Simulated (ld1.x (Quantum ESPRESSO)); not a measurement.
# Pseudopotential generation for gallium: RRKJ, PBE

Do these settings give a usable potential? It is generated, then checked for transferability, scattering, ghosts and hardness.

Program: ld1.x (Quantum ESPRESSO) 7.5. Reference atom: PBE, scalar-relativistic, spherical and spin-unpolarised. All values are calculated.

## (1) The atom and the settings

Typed settings, in words:

```json
{
  "element": "gallium (Ga, Z = 31)",
  "type": "norm-conserving RRKJ (Kleinman–Bylander form)",
  "frozen core": "[Ar]",
  "valence charge": "13",
  "reference configuration": "3d10 4s2 4p1",
  "partial waves": "4s (bound): rc 2.00 bohr; 4p (bound): rc 1.75 bohr; 3d (bound): rc 1.05 bohr",
  "local potential": "the d channel",
  "core correction": "a·sin(br)/r model core, default radius (core density twice the valence density)"
}
```

## (2) Generation

Contents of Ga.in:

```
 &input
   title='Ga', zed=31., rel=1, dft='PBE', iswitch=3,
   config='[Ar] 3d10 4s2 4p1',
   nld=3, rlderiv=2.20, eminld=-3.0, emaxld=5.0, deld=0.02
 /
 &inputp
   pseudotype=2, tm=.false., rho0=0.01, lloc=2,
   nlcc=.true.,
   file_pseudopw='Ga.UPF', file_wfcaegen='ae.wfc', file_wfcncgen='nc.wfc', file_beta='beta', file_chi='chi'
 /
3
4S  1  0   2.00   0.00  2.00  2.00  0.0
4P  2  1   1.00   0.00  1.75  1.75  0.0
3D  3  2  10.00   0.00  1.05  1.05  0.0
 &test
   configts(1)='3d10 4s2 4p1'
 /
```

Run with:

```console
$ ld1.x < Ga.in > Ga.out
```

What the program wrote to Ga.out (without the banner and most projector matrices):

```text
     Program LD1 v.7.5
     --------------------------- All-electron run ----------------------------

     Ga
     scalar relativistic calculation

     atomic number is 31.00
     dft =PBE   lsd =0 sic =0 latt =0  beta=0.20 tr2=1.0E-14
     Exchange-correlation= PBE
                           (   1   4   3   4   0   0   0)
     mesh =1205 r(mesh) = 101.09016 a.u. xmin = -7.00 dx = 0.01250
     1 Ry =  13.60569312 eV, c = 137.03599908

     n l     nl                  e(Ry)          e(Ha)          e(eV)
     1 0     1S 1( 2.00)      -751.8885      -375.9443    -10229.9645
     2 0     2S 1( 2.00)       -92.7792       -46.3896     -1262.3250
     2 1     2P 1( 6.00)       -80.7630       -40.3815     -1098.8366
     3 0     3S 1( 2.00)       -10.8870        -5.4435      -148.1258
     3 1     3P 1( 6.00)        -7.2660        -3.6330       -98.8592
     3 2     3D 1(10.00)        -1.4078        -0.7039       -19.1544
     4 0     4S 1( 2.00)        -0.6577        -0.3288        -8.9483
     4 1     4P 1( 1.00)        -0.1896        -0.0948        -2.5791

     final scf error:  1.8E-15 reached in  28 iterations

     Etot =   -3887.879138 Ry,   -1943.939569 Ha,  -52897.290452 eV

     Ekin =    3953.977613 Ry,    1976.988806 Ha,   53796.606017 eV
     Encl =   -9369.232565 Ry,   -4684.616282 Ha, -127474.903073 eV
     Eh   =    1678.315257 Ry,     839.157629 Ha,   22834.642352 eV
     Exc  =    -150.939443 Ry,     -75.469722 Ha,   -2053.635748 eV

     normalization and overlap integrals

     s(1S/1S) =  1.000000  <r> =   0.0486  <r2> =    0.0032  r(max) =   0.0319
     s(2S/2S) =  1.000000  <r> =   0.2178  <r2> =    0.0560  r(max) =   0.1833
     s(2P/2P) =  1.000000  <r> =   0.1907  <r2> =    0.0446  r(max) =   0.1464
     s(3S/3S) =  1.000000  <r> =   0.6518  <r2> =    0.4906  r(max) =   0.5647
     s(3P/3P) =  1.000000  <r> =   0.6791  <r2> =    0.5442  r(max) =   0.5647
     s(3D/3D) =  1.000000  <r> =   0.8106  <r2> =    0.8629  r(max) =   0.5305
     s(4S/4S) =  1.000000  <r> =   2.3423  <r2> =    6.3902  r(max) =   1.8984
     s(4P/4P) =  1.000000  <r> =   3.4262  <r2> =   14.2371  r(max) =   2.5307

     ------------------------ End of All-electron run ------------------------

     --------------------- Generating NC pseudopotential ---------------------

      Generating local pot.: lloc=2, matching radius rcloc =   1.0500

      Computing core charge for nlcc:

       r > 0.31 : true rho core
       r < 0.31 : rho core = a sin(br)/r    a=  71.87  b=   7.87

      Integrated core pseudo-charge :  11.32

      Wfc   4S  rcut= 1.996  Estimated cut-off energy=       11.33 Ry
      Using 4 Bessel functions for this wfc, rho(0) = 0.010
      This function has    0 nodes for 0 < r <    1.996

      Wfc   4P  rcut= 1.761  Estimated cut-off energy=       54.66 Ry
      This function has    0 nodes for 0 < r <    1.761

     ------------------- End of pseudopotential generation -------------------

     [... the all-electron block is printed once more ...]


     Computing logarithmic derivative in   2.19193
     Computing logarithmic derivative in   2.19193
     Computing the partial wave expansion
     R is outside the sphere for l=    0 j= 0.00
     R is outside the sphere for l=    1 j= 0.00
       no projector for channel:   2

     ---------------------- Testing the pseudopotential ----------------------

     Ga
     scalar relativistic calculation

     atomic number is 31.00   valence charge is 13.00
     dft =PBE   lsd =0 sic =0 latt =0  beta=0.20 tr2=1.0E-14
     mesh =1205 r(mesh) = 101.09016 xmin = -7.00 dx = 0.01250

     n l     nl             e AE (Ry)        e PS (Ry)    De AE-PS (Ry)
     3 2     3D   1(10.00)       -1.40782       -1.40784        0.00002
     1 0     4S   1( 2.00)       -0.65769       -0.65769        0.00000
     2 1     4P   1( 1.00)       -0.18956       -0.18956       -0.00000

     eps = 3.7E-15  iter = 22

     Etot =   -3887.879138 Ry,   -1943.939569 Ha,  -52897.290452 eV
     Etotps =  -186.526747 Ry,     -93.263374 Ha,   -2537.825686 eV

     Ekin =     216.080033 Ry,     108.040017 Ha,    2939.918624 eV
     Encl =    -484.864529 Ry,    -242.432265 Ha,   -6596.917993 eV
     Ehrt =     142.098831 Ry,      71.049415 Ha,    1933.353082 eV
     Ecxc =     -61.543549 Ry,     -30.771774 Ha,    -837.342635 eV
     (Ecc =     -32.125591 Ry,     -16.062795 Ha,    -437.090932 eV)
     Epseu=       1.702467 Ry,       0.851233 Ha,      23.163237 eV

     ---------------------- End of pseudopotential test ----------------------
```

It took 1.8 s on 1 thread, shared host. (Generation and the later configuration tests together.)

All-electron and pseudo partial waves u(r) = r·R(r), from the program's wave files:

```
r (bohr)    4s AE   4s PS
   0.100   0.1314  0.0249
   0.200   0.1355  0.0488
   0.300  -0.0984  0.0715
   0.400  -0.2704  0.0938
   0.500  -0.3139  0.1176
   0.600  -0.2572  0.1459
   0.700  -0.1439  0.1813
   0.800  -0.0078  0.2259
   0.900   0.1298  0.2803
   1.000   0.2575  0.3432
   1.100   0.3694  0.4112
   1.200   0.4636  0.4800
   1.300   0.5401  0.5447
   1.400   0.6002  0.6011
   1.500   0.6454  0.6462
   1.600   0.6775  0.6788
   1.700   0.6984  0.6996
   1.800   0.7097  0.7103
   1.900   0.7129  0.7130
   2.000   0.7093  0.7093
   2.100   0.7003  0.7003
   2.200   0.6867  0.6867
   2.300   0.6695  0.6695
   2.400   0.6495  0.6495
   2.500   0.6274  0.6274
   2.600   0.6038  0.6038
```

(Continued in part 2 of 2.)
